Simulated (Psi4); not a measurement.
# AlOF2 (SMILES [O][Al]([F])[F]) at UPBE0/6-311+G(d,p)

Aim: the vertical electron affinity of AlOF2 at UPBE0/6-311+G**, from 2 runs. 

The calculation is run with Psi4 1.11.

2 further runs of the same task are left out: 2 set aside as unsound or not needed.

## (1) The system as given

The species is AlOF2 (4 atoms), meant as a doublet with charge 0. As SMILES, `[O][Al]([F])[F]`. Geometry: relaxed at PBE0-D4/def2-TZVP.

Bond lengths: O1–Al2 1.725 Å, Al2–F3 1.631 Å, Al2–F4 1.631 Å. Angles: O1–Al2–F3 119.0°, O1–Al2–F4 119.0°, F3–Al2–F4 122.1°.

## (2) Energy and gradient at UPBE0/6-311+G(d,p)

Input file input.dat:

```
memory 1600 MB

molecule {
  0 2
  O      0.682900    -0.910900     1.260000
  Al    -0.000600     0.004300    -0.032400
  F     -1.477200    -0.401600    -0.592500
  F      0.850400     1.247900    -0.655300
  symmetry c1
}

set globals {
  basis                6-311+G**
  reference            uks
  puream               true
  e_convergence        1e-09
  d_convergence        1e-08
  scf_type             pk
  dft_radial_points    99
  dft_spherical_points 590
  maxiter              200
}

gradient('pbe0')
```

Run with:

```sh
psi4 -n 1 input.dat output.dat
```

output.dat (excerpt; [...] marks lines left out):

```text
[...]
  Running in c1 symmetry.
[...]
  Nuclear repulsion =  149.228779344674905
[...]
  Multiplicity = 2
[...]
  Nalpha       = 20
  Nbeta        = 19
[...]
    Number of basis functions: 96
[...]
   @UKS iter   1:  -516.95115293249887   -8.37021e-01   8.21262e-03 ADIIS/DIIS
[...]
   @UKS iter  12:  -517.14893561914289   -8.86757e-12   5.13789e-09 DIIS
[...]
   @S^2 Observed:                7.529737138E-01
[...]
    Orbital Energies [Eh]
    ---------------------
    Alpha Occupied:
       1A    -56.222049     2A    -24.767680     3A    -24.767676
       4A    -19.284683     5A     -4.254748     6A     -2.788440
       7A     -2.784864     8A     -2.783258     9A     -1.222200
      10A     -1.214207    11A     -1.031512    12A     -0.530338
      13A     -0.498423    14A     -0.474347    15A     -0.470187
      16A     -0.467073    17A     -0.456686    18A     -0.440548
      19A     -0.429766    20A     -0.392457
    Alpha Virtual:
      21A     -0.062695    22A     -0.013584    23A      0.030318
      24A      0.030416    25A      0.056545    26A      0.063302
[...]
  @UKS Final Energy:  -517.14893561914289
   => Energetics <=
    Nuclear Repulsion Energy =            149.2287793446749049
    One-Electron Energy =               -1017.0332757968985788
    Two-Electron Energy =                 386.9199163645499766
    DFT Exchange-Correlation Energy =     -36.2643555314691284
    Empirical Dispersion Energy =           0.0000000000000000
    VV10 Nonlocal Energy =                  0.0000000000000000
    Total Energy =                       -517.1489356191428897
[...]
 Multipole Moments:
 ------------------------------------------------------------------------------------
     Multipole            Electronic (a.u.)      Nuclear  (a.u.)        Total (a.u.)
 ------------------------------------------------------------------------------------
 L = 1.  Multiply by 2.5417464519 to convert [e a0] to [Debye]
 Dipole X            :         -0.5826005            0.5603871           -0.0222134
 Dipole Y            :          0.7800879           -0.7503608            0.0297271
 Dipole Z            :         -1.1015655            1.0596341           -0.0419313
 Magnitude           :                                                    0.0559944
[...]
  -Total Gradient:
     Atom            X                  Y                   Z
    ------   -----------------  -----------------  -----------------
       1       -0.002876016338     0.003852469218    -0.005440148045
       2       -0.002807042361     0.003777813298    -0.005324285989
       3        0.013894873857     0.004002861275     0.005098272802
       4       -0.008193712625    -0.011657670996     0.005700694849
[...]
```

Wall time 23 s (1 thread of Intel Xeon Platinum 8375C at 2.90GHz (Ice Lake), shared host); peak memory 0.83 GiB.

## (3) The singlet anion

Input file alf2o.py:

```python
import psi4

psi4.set_memory('1600 MB')
psi4.set_num_threads(1)
psi4.set_output_file('run.log', False)

mol = psi4.geometry("""
-1 1
O      0.682900    -0.910900     1.260000
Al    -0.000600     0.004300    -0.032400
F     -1.477200    -0.401600    -0.592500
F      0.850400     1.247900    -0.655300
units angstrom
symmetry c1
""")

options = {'basis': '6-311+G**', 'puream': True, 'e_convergence': 1e-09, 'd_convergence': 1e-08, 'scf_type': 'pk', 'dft_radial_points': 99, 'dft_spherical_points': 590}
psi4.set_options(options)

e, wfn = psi4.gradient("pbe0", return_wfn=True)
psi4.oeprop(wfn, "MULLIKEN_CHARGES", "QUADRUPOLE", "MAYER_INDICES", title="PBE0")
print('gradient / Eh bohr^-1')
print(e.np.round(6))
print(f'energy = {wfn.energy():.10f} Eh')
for k, v in sorted(psi4.core.scalar_variables().items()):
    print(f'{k:45s} {v:18.10f}')
```

Run with:

```sh
python alf2o.py
```

run.log (excerpt; [...] marks lines left out):

```text
[...]
  Running in c1 symmetry.
[...]
  Nuclear repulsion =  149.228779344674905
[...]
  Multiplicity = 1
[...]
  Nalpha       = 20
  Nbeta        = 20
[...]
    Number of basis functions: 96
[...]
   @RKS iter   1:  -516.73301119970586   -6.18879e-01   1.23056e-02 DIIS/ADIIS
[...]
   @RKS iter  14:  -517.25609894186107   -3.41061e-13   3.69175e-09 DIIS
[...]
  @RKS Final Energy:  -517.25609894186107
   => Energetics <=
    Nuclear Repulsion Energy =            149.2287793446749049
    One-Electron Energy =               -1027.2226236704300391
    Two-Electron Energy =                 397.2023888080327652
    DFT Exchange-Correlation Energy =     -36.4646434241386288
    Empirical Dispersion Energy =           0.0000000000000000
    VV10 Nonlocal Energy =                  0.0000000000000000
    Total Energy =                       -517.2560989418610689
[...]
  -Total Gradient:
     Atom            X                  Y                   Z
    ------   -----------------  -----------------  -----------------
       1        0.016592654121    -0.022214430390     0.031370604229
       2       -0.045416707774     0.060831764820    -0.085894024182
       3        0.039070171451    -0.001847707332     0.026609102698
       4       -0.010229181486    -0.036792570696     0.027946624859
[...]
 Multipole Moments:
 ------------------------------------------------------------------------------------
     Multipole            Electronic (a.u.)      Nuclear  (a.u.)        Total (a.u.)
 ------------------------------------------------------------------------------------
 L = 1.  Multiply by 2.5417464519 to convert [e a0] to [Debye]
 Dipole X            :         -1.4263991            0.5603871           -0.8660120
 Dipole Y            :          1.9099678           -0.7503608            1.1596070
 Dipole Z            :         -2.6971436            1.0596341           -1.6375095
 Magnitude           :                                                    2.1854296
 L = 2.  Multiply by 1.3450342976 to convert [e a0^2] to [Debye ang]
 Quadrupole XX       :       -134.3376266          106.7030372          -27.6345894
 Quadrupole XY       :        -36.2751170           35.3980857           -0.8770313
[...]
```

On the terminal:

```text
Memory set to   1.490 GiB by Python driver.
  Threads set to 1 by Python driver.
gradient / Eh bohr^-1
[[ 0.016593 -0.022214  0.031371]
 [-0.045417  0.060832 -0.085894]
 [ 0.03907  -0.001848  0.026609]
 [-0.010229 -0.036793  0.027947]]
energy = -517.2560989419 Eh
CURRENT ENERGY                                   -517.2560989419
CURRENT REFERENCE ENERGY                         -517.2560989419
DD SOLVATION ENERGY                                 0.0000000000
DFT FUNCTIONAL TOTAL ENERGY                      -517.2560989419
DFT TOTAL ENERGY                                 -517.2560989419
DFT VV10 ENERGY                                     0.0000000000
DFT XC ENERGY                                     -36.4646434241
GRID ELECTRONS ALPHA                               20.0000002789
GRID ELECTRONS BETA                                20.0000002789
GRID ELECTRONS TOTAL                               40.0000005579
NUCLEAR REPULSION ENERGY                          149.2287793447
ONE-ELECTRON ENERGY                             -1027.2226236704
PCM POLARIZATION ENERGY                             0.0000000000
PE ENERGY                                           0.0000000000
SCF ITERATION ENERGY                             -517.2560989419
SCF ITERATIONS                                     14.0000000000
SCF TOTAL ENERGY                                 -517.2560989419
TWO-ELECTRON ENERGY                               397.2023888080
XC GRID RADIAL POINTS                              99.0000000000
XC GRID SPHERICAL POINTS                          590.0000000000
XC GRID TOTAL POINTS                           227310.0000000000
```

It took 15 s on 1 thread of Intel Xeon Platinum 8375C at 2.90GHz (Ice Lake), shared host; peak memory 0.82 GiB.

## (4) What came out

Level: UPBE0/6-311+G**.

| quantity | value |
| --- | --- |
| doublet AlOF2: total energy | -517.14894 Eh |
| doublet AlOF2: dipole moment | 0.14 D |
| doublet AlOF2: HOMO energy (highest over α and β) | -9.94 eV |
| doublet AlOF2: LUMO energy (lowest over α and β) | -5.23 eV |
| doublet AlOF2: ⟨S²⟩ | 0.753 |
| doublet AlOF2: largest force on an atom | 0.789 eV/Å |
| singlet anion: total energy | -517.25610 Eh |
| singlet anion: HOMO energy | -0.79 eV |
| singlet anion: LUMO energy | 3.34 eV |
| singlet anion: HOMO–LUMO gap (to an unbound level, set by the basis) | 4.13 eV |
| singlet anion: largest force on an atom | 5.895 eV/Å |
| vertical electron affinity (to the singlet anion) | 2.916 eV |

**Reading.** At fixed nuclei the extra electron is bound by 2.92 eV (281 kJ/mol). The largest force (doublet AlOF2) is 0.79 eV/Å: the shape isn't a stationary point for this species at this level.
